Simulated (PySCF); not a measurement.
# C3H10B2FP: magnetic properties

Wanted: magnetic properties for C3H10B2FP (`B/C=C/[C@@H](F)[BH2-][PH3+]`).

Computed with PySCF 2.14.0 and routines of our own; the level stands in each step. Atoms count from 0.

## Step 1: The starting structure

17 atoms, charge 0, multiplicity 1; geometry from: GFN2-xTB.

## Step 2: Magnetic properties: GIAO wB97X-D/pcSseg-1

The job: settings as JSON, then the geometry in Å.

```
{"job": {"kind": "mag", "xc": "wB97X-D", "basis": "pcSseg-1", "isotopologues": 2}, "charge": 0, "multiplicity": 1}
B      3.028385     0.593258    -0.060629
C      1.609891     0.411967     0.479776
C      0.936437    -0.750698     0.436000
C     -0.454667    -0.976780     0.867024
F     -0.897885     0.100181     1.682442
B     -1.494338    -0.994890    -0.434754
P     -1.972984     0.869588    -0.455558
H      3.547482     1.642240    -0.015148
H      3.595014    -0.317044    -0.531515
H      1.095439     1.246936     0.949536
H      1.392504    -1.623944    -0.012607
H     -0.532376    -1.866245     1.498076
H     -0.975623    -1.256958    -1.470276
H     -2.490523    -1.610159    -0.230893
H     -2.768246     1.374417     0.547713
H     -0.955663     1.795562    -0.420277
H     -2.669845     1.374598    -1.541923
```

With the program's defaults for keys left out, this is: GIAO wB97X-D/pcSseg-1 magnetisability, rotational g tensor and spin-rotation constants, non-relativistic, gas phase.

Command:

```console
> OMP_NUM_THREADS=1 python excited_run.py task.json out
```

The driver reads the jobs from task.json and runs them one after another.

What it wrote:

```text
coarse grid: 14344 points
cycle   1  E = -610.9112951492  dE =  8.250e-01  |g| = 5.735e-01  |ddm| = 3.445e+00
cycle   2  E = -610.9281710328  dE = -1.688e-02  |g| = 6.182e-01  |ddm| = 8.933e-01
cycle   3  E = -610.9874659798  dE = -5.929e-02  |g| = 7.156e-02  |ddm| = 4.173e-01
cycle   4  E = -610.9886357578  dE = -1.170e-03  |g| = 2.591e-02  |ddm| = 9.247e-02
cycle   5  E = -610.9888220622  dE = -1.863e-04  |g| = 4.193e-03  |ddm| = 3.444e-02
cycle   6  E = -610.9888294468  dE = -7.385e-06  |g| = 1.650e-03  |ddm| = 8.667e-03
final grid: 133296 points
cycle   7  E = -611.0383863561  dE = -1.617e-04  |g| = 7.387e-03  |ddm| = 4.342e-02
cycle   8  E = -611.0383878890  dE = -1.533e-06  |g| = 7.878e-03  |ddm| = 1.259e-02
cycle   9  E = -611.0383962551  dE = -8.366e-06  |g| = 6.407e-04  |ddm| = 4.683e-03
cycle  10  E = -611.0383963898  dE = -1.347e-07  |g| = 3.606e-04  |ddm| = 1.412e-03
cycle  11  E = -611.0383964265  dE = -3.674e-08  |g| = 8.264e-05  |ddm| = 4.873e-04
cycle  12  E = -611.0383964301  dE = -3.588e-09  |g| = 4.607e-05  |ddm| = 1.561e-04
cycle  13  E = -611.0383964310  dE = -8.818e-10  |g| = 9.017e-06  |ddm| = 8.559e-05
converged SCF energy = -611.0383964310

Magnetisability tensor (1e-30 J/T^2)
    -1082.35       54.57     -153.34
       54.57    -1057.69       58.21
     -153.34       58.21    -1397.86
isotropic -1179.30   principal values   -1473.50  -1062.92  -1001.47
isotropic susceptibility -71.019 1e-6 cm^3/mol

Inertial axes            a          b          c
rot. const./GHz      3.3155     1.2443     1.1354
chi total           -67.576    -73.951    -71.530
chi diamagnetic    -472.190  -1060.049  -1145.802
chi paramagnetic    404.614    986.098   1074.271
quadrupole/D A       -1.761      6.106     -4.345
g nuclear            0.5893     0.5621     0.5619
g electronic        -0.6302    -0.5764    -0.5730
g total             -0.0409    -0.0143    -0.0111

Spin-rotation constants (kHz, H = +C I.J)
atom  isotope        aa         bb         cc
  0    11B        1.215      0.348      0.391
  4    19F        2.200      0.488      0.602
  5    11B        0.429      0.164      0.140
  6    31P        4.066      1.401      1.288
  7     1H       -0.170      0.004     -0.034
  8     1H       -0.130     -0.102      0.045
  9     1H       -0.166     -0.116      0.057
 10     1H       -0.200     -0.110      0.064
 11     1H       -0.318      0.110     -0.129
 12     1H       -0.288     -0.099     -0.015
 13     1H       -0.058     -0.063     -0.107
 14     1H       -0.224     -0.126     -0.013
 15     1H       -0.098     -0.073     -0.100
 16     1H       -0.190     -0.043     -0.108
  1    13C*       1.116      0.271      0.435
  2    13C*       1.460      0.384      0.509
  3    13C*       0.928      0.394      0.214
* in the singly substituted isotopologue

Isotopologues: g along a, b, c
2H    at 7,8,9,10,11,12    -0.0340    -0.0137    -0.0083
10B   at 0                 -0.0410    -0.0149    -0.0114
```

Wall time 36 s (1 thread of Arm Neoverse V1, shared host); peak memory 0.84 GiB.

In short:

```tsv
quantity	value
magnetisability	-1179·10⁻³⁰ J/T²
molar susceptibility	-71.0·10⁻⁶ cm³/mol
rotational g (a, b, c)	-0.0409, -0.0143, -0.0111
```

## Step 3: Magnetic properties: GIAO X3LYP/3-21G

The job, as its differences from that of step 2:

```diff
@@ -1,2 +1,2 @@
-{"job": {"kind": "mag", "xc": "wB97X-D", "basis": "pcSseg-1", "isotopologues": 2}, "charge": 0, "multiplicity": 1}
+{"job": {"kind": "mag", "xc": "X3LYP", "basis": "3-21G"}, "charge": 0, "multiplicity": 1}
 B      3.028385     0.593258    -0.060629
```

With the program's defaults for keys left out, this is: GIAO X3LYP/3-21G magnetisability, rotational g tensor and spin-rotation constants, non-relativistic, gas phase.

What it wrote:

```text
coarse grid: 14344 points
cycle   1  E = -607.6610434107  dE =  2.952e-01  |g| = 5.573e-01  |ddm| = 3.764e+00
cycle   2  E = -607.6310879443  dE =  2.996e-02  |g| = 7.357e-01  |ddm| = 1.556e+00
cycle   3  E = -607.7328448199  dE = -1.018e-01  |g| = 1.248e-01  |ddm| = 8.669e-01
cycle   4  E = -607.7370135805  dE = -4.169e-03  |g| = 3.525e-02  |ddm| = 2.093e-01
cycle   5  E = -607.7373521865  dE = -3.386e-04  |g| = 1.396e-02  |ddm| = 5.548e-02
cycle   6  E = -607.7374020412  dE = -4.985e-05  |g| = 2.166e-03  |ddm| = 1.729e-02
cycle   7  E = -607.7374031993  dE = -1.158e-06  |g| = 6.114e-04  |ddm| = 3.105e-03
final grid: 133296 points
cycle   8  E = -607.7880302762  dE = -1.566e-05  |g| = 5.240e-03  |ddm| = 1.859e-02
cycle   9  E = -607.7880254777  dE =  4.798e-06  |g| = 7.221e-03  |ddm| = 1.350e-02
cycle  10  E = -607.7880365724  dE = -1.109e-05  |g| = 8.412e-04  |ddm| = 7.938e-03
cycle  11  E = -607.7880367356  dE = -1.632e-07  |g| = 1.655e-04  |ddm| = 1.057e-03
cycle  12  E = -607.7880367419  dE = -6.323e-09  |g| = 7.396e-05  |ddm| = 2.598e-04
cycle  13  E = -607.7880367433  dE = -1.403e-09  |g| = 1.406e-05  |ddm| = 9.607e-05
cycle  14  E = -607.7880367433  dE = -5.684e-11  |g| = 2.883e-06  |ddm| = 2.309e-05
converged SCF energy = -607.7880367433

Magnetisability tensor (1e-30 J/T^2)
    -1148.06       55.73     -157.40
       55.73    -1126.67       52.49
     -157.40       52.49    -1459.13
isotropic -1244.62   principal values   -1536.86  -1133.28  -1063.72
isotropic susceptibility -74.953 1e-6 cm^3/mol

Inertial axes            a          b          c
rot. const./GHz      3.3155     1.2443     1.1354
chi total           -71.583    -77.531    -75.744
chi diamagnetic    -471.959  -1060.814  -1146.842
chi paramagnetic    400.376    983.283   1071.098
quadrupole/D A       -3.045      6.515     -3.470
g nuclear            0.5893     0.5621     0.5619
g electronic        -0.6236    -0.5748    -0.5713
g total             -0.0343    -0.0127    -0.0094

Spin-rotation constants (kHz, H = +C I.J)
atom  isotope        aa         bb         cc
  0    11B        1.011      0.284      0.321
  4    19F        1.845      0.359      0.240
  5    11B        0.371      0.136      0.117
  6    31P        2.976      1.023      0.957
  7     1H       -0.177     -0.002     -0.037
  8     1H       -0.135     -0.105      0.042
  9     1H       -0.195     -0.120      0.046
 10     1H       -0.234     -0.115      0.056
 11     1H       -0.345      0.092     -0.135
 12     1H       -0.291     -0.104     -0.018
 13     1H       -0.072     -0.068     -0.108
 14     1H       -0.279     -0.141     -0.030
 15     1H       -0.148     -0.092     -0.117
 16     1H       -0.252     -0.063     -0.125
  1    13C*       0.908      0.224      0.364
  2    13C*       1.178      0.315      0.417
  3    13C*       0.739      0.322      0.176
* in the singly substituted isotopologue
```

Wall time 9.8 s (1 thread of Arm Neoverse V1, shared host); peak memory 0.55 GiB.

Key values:

```tsv
quantity	value
magnetisability	-1245·10⁻³⁰ J/T²
molar susceptibility	-75.0·10⁻⁶ cm³/mol
rotational g (a, b, c)	-0.0343, -0.0127, -0.0094
```

## Step 4: Magnetic properties: GIAO PW91/pcseg-1

The job, as its differences from that of step 3:

```diff
@@ -1,4 +1,4 @@
-{"job": {"kind": "mag", "xc": "X3LYP", "basis": "3-21G"}, "charge": 0, "multiplicity": 1}
+{"job": {"kind": "mag", "xc": "PW91", "basis": "pcseg-1", "scf": {"max_cycle": 59}}, "charge": 0, "multiplicity": 1}
 B      3.028385     0.593258    -0.060629
-C      1.609891     0.411967     0.479776
+C      1.184343     0.357580     0.641898
 C      0.936437    -0.750698     0.436000
```

Method: GIAO PW91/pcseg-1 magnetisability, rotational g tensor and spin-rotation constants, non-relativistic, gas phase.

What it wrote:

```text
final grid: 133296 points
cycle   1  E = -610.6590450748  dE =  7.737e-01  |g| = 6.830e-01  |ddm| = 4.148e+00
cycle   2  E = -610.0983250420  dE =  5.607e-01  |g| = 1.469e+00  |ddm| = 2.826e+00
cycle   3  E = -610.7608968101  dE = -6.626e-01  |g| = 3.160e-01  |ddm| = 2.277e+00
cycle   4  E = -610.7961819003  dE = -3.529e-02  |g| = 9.868e-02  |ddm| = 5.861e-01
cycle   5  E = -610.7979614306  dE = -1.780e-03  |g| = 5.254e-02  |ddm| = 1.285e-01
cycle   6  E = -610.7984991636  dE = -5.377e-04  |g| = 1.411e-02  |ddm| = 7.121e-02
cycle   7  E = -610.7985519132  dE = -5.275e-05  |g| = 3.987e-03  |ddm| = 2.311e-02
cycle   8  E = -610.7985559437  dE = -4.030e-06  |g| = 1.073e-03  |ddm| = 6.588e-03
cycle   9  E = -610.7985562186  dE = -2.749e-07  |g| = 5.474e-04  |ddm| = 1.713e-03
cycle  10  E = -610.7985562990  dE = -8.034e-08  |g| = 9.010e-05  |ddm| = 6.928e-04
cycle  11  E = -610.7985563010  dE = -2.043e-09  |g| = 3.871e-05  |ddm| = 1.668e-04
cycle  12  E = -610.7985563015  dE = -4.536e-10  |g| = 9.533e-06  |ddm| = 6.617e-05
converged SCF energy = -610.7985563015

Magnetisability tensor (1e-30 J/T^2)
    -1042.81       30.69     -135.04
       30.69     -847.66       85.22
     -135.04       85.22    -1305.73
isotropic -1065.40   principal values   -1378.15   -985.96   -832.09
isotropic susceptibility -64.160 1e-6 cm^3/mol

Inertial axes            a          b          c
rot. const./GHz      3.3220     1.2949     1.1828
chi total           -65.163    -66.288    -61.029
chi diamagnetic    -472.029  -1023.868  -1106.163
chi paramagnetic    406.866    957.580   1045.134
quadrupole/D A        1.289      3.550     -4.840
g nuclear            0.5901     0.5649     0.5645
g electronic        -0.6350    -0.5825    -0.5808
g total             -0.0448    -0.0176    -0.0163

Spin-rotation constants (kHz, H = +C I.J)
atom  isotope        aa         bb         cc
  0    11B        1.365      0.509      0.630
  4    19F        2.948      0.992      0.912
  5    11B        0.438      0.174      0.146
  6    31P        4.148      1.491      1.368
  7     1H       -0.179      0.046      0.022
  8     1H       -0.122     -0.093      0.115
  9     1H       -0.429     -0.071      0.143
 10     1H       -0.213     -0.097      0.062
 11     1H       -0.329      0.114     -0.138
 12     1H       -0.287     -0.100     -0.014
 13     1H       -0.057     -0.062     -0.110
 14     1H       -0.222     -0.130     -0.015
 15     1H       -0.094     -0.074     -0.106
 16     1H       -0.176     -0.048     -0.115
  1    13C*       0.852      0.301      0.472
  2    13C*       1.088      0.321      0.386
  3    13C*       0.933      0.396      0.191
* in the singly substituted isotopologue
```

Wall time 31 s (1 thread of Arm Neoverse V1, shared host); peak memory 0.59 GiB.

It converged, yet the result is unsound: one atom of the first bond was moved so that the bond is 1.3 times as long.

## Step 5: Magnetic properties side by side

```tsv
level	ξ (10⁻³⁰ J/T²)	g(a)	g(b)	gap (eV)	functions	time
GIAO wB97X-D/pcSseg-1	-1179	-0.0409	-0.0143	9.43	176	36 s
GIAO X3LYP/3-21G	-1245	-0.0343	-0.0127	5.61	87	9.8 s
```

## Step 6: Summary of results

```
                                              quantity                               value
       magnetisability (step 2, GIAO wB97X-D/pcSseg-1)                    -1179·10⁻³⁰ J/T²
  molar susceptibility (step 2, GIAO wB97X-D/pcSseg-1)                  -71.0·10⁻⁶ cm³/mol
rotational g (a, b, c) (step 2, GIAO wB97X-D/pcSseg-1)           -0.0409, -0.0143, -0.0111
                       magnetisability over the levels           -1245 to -1179·10⁻³⁰ J/T²
                                                  runs  0 failed, 1 ended on unsound input
```

What this shows: The magnetisability spreads by 5.4 % over 2 levels, from GIAO X3LYP/3-21G (9.8 s) to GIAO wB97X-D/pcSseg-1 (36 s); the runs took 9.8 s to 36 s. Two levels can agree by chance, so this spread shows no convergence. Vibrational averaging and real surroundings are missing from these values.
